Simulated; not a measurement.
# HfCo2: a trial structure relaxed

Where does HfCo2 go from the start given, structure reported for this formula (Fd-3m, No. 227)?

Program: an electronic-structure code. Level of theory: DFT PBE, scalar-relativistic, plane waves, PAW. These are calculated values, not measurements.

1 further run of the same task is left out (it didn't finish).

### Step 1. The starting structure

The structure is cubic, space group Fd-3m (No. 227). Conventional cell: a = 6.898 Å, b = 6.898 Å, c = 6.898 Å, α = 90.00°, β = 90.00°, γ = 90.00°. Hf (site symmetry -43m) is surrounded by 12 Co at 2.86 Å and 4 Hf at 2.99 Å. Co (site symmetry -3m) has 6 Co at 2.44 Å as nearest neighbours.

Structure file:

```
CELL_PARAMETERS angstrom
0.00000 3.44900 3.44900
3.44900 0.00000 3.44900
3.44900 3.44900 0.00000
ATOMIC_POSITIONS crystal
Hf 0.50000 0.50000 0.50000
Hf 0.75000 0.75000 0.75000
Co 0.12500 0.12500 0.12500
Co 0.62500 0.12500 0.12500
Co 0.12500 0.12500 0.62500
Co 0.12500 0.62500 0.12500
```

(A quick probe on a coarse mesh, which set the mesh and smearing, is not shown.)

### Step 3. Full relaxation

Contents of input.yaml:

```yaml
crystal:
  lattice:
    - [0.0, 3.449, 3.449]
    - [3.449, 0.0, 3.449]
    - [3.449, 3.449, 0.0]
  atoms:
    - { symbol: Hf, position: [0.5, 0.5, 0.5], spin: -0.12 }
    - { symbol: Hf, position: [0.75, 0.75, 0.75], spin: -0.12 }
    - { symbol: Co, position: [0.125, 0.125, 0.125], spin: 0.77 }
    - { symbol: Co, position: [0.625, 0.125, 0.125], spin: 0.77 }
    - { symbol: Co, position: [0.125, 0.125, 0.625], spin: 0.77 }
    - { symbol: Co, position: [0.125, 0.625, 0.125], spin: 0.77 }
basis:
  ecutwfc: 420
kpoints:
  mp_grid: { grid: [10, 10, 10] }
hamiltonian:
  xc: pbe
scf:
  occupations: { method: gaussian, width: 0.1 }
output:
  forces: true
  stress: true
  eigenvalues: true
  populations: true
magnetization:
  spin_polarized: true
relax:
  adjacent_minimum: "off"
  f_tol: 0.01
  max_steps: 80
  cell: { stress_tol: 0.05 }
```

Command:

```
> dft run input.yaml --threads 1 --pin off --max-ram 2560MiB --backend cpu --events-out ev --progress --plain --runs-dir out
```

Before running it: what results should come out?

**Answer**, as computed:

Formation energies count from the elements, computed with the same settings in runs not shown here.

| quantity | value |
| --- | --- |
| cell (conventional) | a = 6.884 Å, b = 6.884 Å, c = 6.884 Å, α = 90.00°, β = 90.00°, γ = 90.00° |
| space group | Fd-3m (No. 227) |
| volume | 13.59 Å³/atom |
| gap on the mesh | none (metal) |
| formation energy from the elements | -0.364 eV/atom |
| largest moment | 0.73 μB |

What this shows: The space group stayed Fd-3m, and from the first guess the volume went from 13.68 to 13.59 Å³/atom. With -0.36 eV/atom it lies under the elements, which doesn't yet make it stable against other compounds of them. Spin-orbit coupling is left out for Hf.

Timing: 3 timed runs behind this (inputs of 6 atoms; 1 unconverged or failed) lasted 6.9 s to 2.7 min of wall time each, on one thread of Intel Xeon 6975P-C (Granite Rapids). Of these: PBE single point, 6.9 s; PBE cell relaxation, 91 s. The times give a sense of scale, and aren't a controlled comparison. The hosts were shared, so the times are rough. The program was a development build.
